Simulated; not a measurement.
**CHClFNOSi (SMILES O=C=N[SiH](F)Cl): wB97X/6-31G(d) (spherical functions)**

What is the vertical ionisation energy of CHClFNOSi at wB97X/6-31G* (spherical functions)? 

The calculation is run with an electronic-structure code.

144 further runs of the same task are left out: 144 set aside as unsound or not needed. Runs told in other sessions of the task aren't counted.

### 1 Starting point

CHClFNOSi has 7 atoms, charge 0, and is taken as a singlet. SMILES: `O=C=N[SiH](F)Cl`. The shape is that of a PBE0-D4/def2-TZVP optimisation. This is one conformer, not always the lowest.

Bond lengths: O1–C2 1.159 Å, C2–N3 1.198 Å, N3–Si4 1.686 Å, Si4–F5 1.581 Å, Si4–Cl6 2.029 Å, Si4–H7 1.466 Å. Angles: O1–C2–N3 177.6°, C2–N3–Si4 156.6°, N3–Si4–F5 108.1°, N3–Si4–Cl6 110.5°, F5–Si4–Cl6 108.3°, N3–Si4–H7 110.6°, F5–Si4–H7 109.0°, Cl6–Si4–H7 110.3°.

### 2 The energy at wB97X/6-31G(d) (spherical functions)

input.yaml reads:

```yaml
crystal:
  periodic: [false, false, false]
  atoms:
    - {symbol: O, position_ang: [0.815200, -2.357500, 1.658700]}
    - {symbol: C, position_ang: [0.512200, -1.559700, 0.874600]}
    - {symbol: "N", position_ang: [0.199300, -0.771000, 0.028300]}
    - {symbol: Si, position_ang: [-0.274200, 0.722000, -0.596700]}
    - {symbol: F, position_ang: [0.917700, 1.292700, -1.464400]}
    - {symbol: Cl, position_ang: [-0.652900, 2.033600, 0.904000]}
    - {symbol: H, position_ang: [-1.456100, 0.571700, -1.450200]}
basis:
  gaussian: {orbitals: 6-31G_st_-spherical.json}
output: {orbitals: {seedname: orbitals}}
hamiltonian: {xc: {name: wB97X}}
accuracy: high
```

The basis set 6-31G* is read from a file made from the Basis Set Exchange's data (not shown).

Started as:

```sh
$ dft run input.yaml --threads 1 --pin off --max-ram 3480MiB --events-out events.jsonl --progress --plain --runs-dir runs
```

Standard output:

```text
Warning: RAYON_NUM_THREADS=1 ignored (pool sized by the plan → 1); use --threads N
Functional definition: wB97X
  name "wB97X"
  parameter omega = 0.3/bohr
  parameter cx = 0.157706
  parameter cx1 = 0.726479
  parameter cx2 = 1.04760
  parameter cx3 = -5.70635
  parameter cx4 = 13.2794
  parameter css1 = -4.33879
  parameter css2 = 18.2308
  parameter css3 = -31.7430
  parameter css4 = 17.2901
  parameter cos1 = 2.37031
  parameter cos2 = -11.3995
  parameter cos3 = 6.58405
  parameter cos4 = -3.78132
  exchange = spin_sum(e_x_unif_sr(omega)*poly(b97_u_x, 1 - cx, cx1, cx2, cx3, cx4)) + cx*exact_x_sr(omega)
      + exact_x_lr(omega)
  correlation = spin_sum(e_c_pw_same_spin*poly(b97_u_same, 1, css1, css2, css3, css4))
      + integral(e_c_pw_opposite_spin*poly(b97_u_opposite, 1, cos1, cos2, cos3, cos4))
1979 factors; integrals over basis functions are off by at most 6.2e-9 eV
384 factors; integrals over basis functions are off by at most 2.1e-9 eV
mean field evaluation 1: about -27703.2517 eV, gradient 5.2e1 eV
mean field evaluation 2: about -27703.4407 eV, gradient 5.4e1 eV
mean field evaluation 4: about -27708.0270 eV, gradient 2.8e0 eV
mean field evaluation 8: about -27708.2069 eV, gradient 2.0e-1 eV
mean field evaluation 16: about -27708.2070 eV, gradient 1.4e-4 eV
mean field -27708.20699664 eV, -1018.2578258292 hartree, gradient 4.1e-8 eV, S^2 0.000000; 0 other end points of the search recorded, 0 dependent functions left out
reference -27708.20699387 eV, -1018.2578257275 hartree; 31, 31 occupied and 63, 63 virtual orbitals, 1979 factors
Total energy: -27708.20699387 eV, -1018.2578257275 hartree
```

It took 27 s on 1 thread of Arm Neoverse V2, shared host; peak memory 0.57 GiB.

### 3 The doublet cation, same level

job.yaml reads:

```yaml
crystal:
  periodic: [false, false, false]
  atoms:
    - {symbol: O, position_ang: [0.815200, -2.357500, 1.658700]}
    - {symbol: C, position_ang: [0.512200, -1.559700, 0.874600]}
    - {symbol: N, position_ang: [0.199300, -0.771000, 0.028300]}
    - {symbol: Si, position_ang: [-0.274200, 0.722000, -0.596700]}
    - {symbol: F, position_ang: [0.917700, 1.292700, -1.464400]}
    - {symbol: Cl, position_ang: [-0.652900, 2.033600, 0.904000]}
    - {symbol: H, position_ang: [-1.456100, 0.571700, -1.450200]}
basis:
  gaussian:
    orbitals: 6-31G_st_-spherical.json
accuracy: high
hamiltonian:
  xc: {name: wB97X}
output:
  orbitals: {seedname: orbitals}
magnetization:
  spin_polarized: true
  initial_magnetization: 1
total_charge: 1
```

The basis set 6-31G* is read from a file made from the Basis Set Exchange's data (not shown).

Started as:

```sh
$ dft run job.yaml --threads 1 --pin off --max-ram 3480MiB --events-out events.jsonl --progress --plain --runs-dir runs
```

Standard output, cut to the lines that bear on the results:

```text
Warning: RAYON_NUM_THREADS=1 ignored (pool sized by the plan → 1); use --threads N
[... 2 set-up lines as earlier in the session ...]
[...]
      + exact_x_lr(omega)
[...]
      + integral(e_c_pw_opposite_spin*poly(b97_u_opposite, 1, cos1, cos2, cos3, cos4))
1979 factors; integrals over basis functions are off by at most 6.2e-9 eV
384 factors; integrals over basis functions are off by at most 2.1e-9 eV
[...]
mean field -27696.37432807 eV, -1017.8229832797 hartree, gradient 3.1e-8 eV, S^2 0.772946; 6 other end points of the search recorded, 0 dependent functions left out
reference -27696.37432531 eV, -1017.8229831783 hartree; 31, 30 occupied and 63, 64 virtual orbitals, 1979 factors
Total energy: -27696.37432531 eV, -1017.8229831783 hartree
```

Run time: 2.9 min. Hardware: 1 thread of Arm Neoverse V2, shared host; peak memory 1 GiB.

### 4 What came out

At wB97X/6-31G* (spherical functions):

| quantity | value |
| --- | --- |
| singlet CHClFNOSi: total energy | -1018.25783 Eh |
| singlet CHClFNOSi: HOMO energy | -11.63 eV |
| singlet CHClFNOSi: LUMO energy | 2.17 eV |
| singlet CHClFNOSi: HOMO–LUMO gap | 13.80 eV |
| doublet cation: total energy | -1017.82298 Eh |
| doublet cation: HOMO energy (highest over α and β) | -17.50 eV |
| doublet cation: LUMO energy (lowest over α and β) | -12.00 eV |
| doublet cation: ⟨S²⟩ | 0.773 |
| vertical ionisation energy (to the doublet cation) | 11.833 eV |

In words: Removing an electron at fixed nuclei costs 11.83 eV (1142 kJ/mol). −ε(HOMO) before ionisation, 11.63 eV, is 0.20 eV below this ionisation energy.
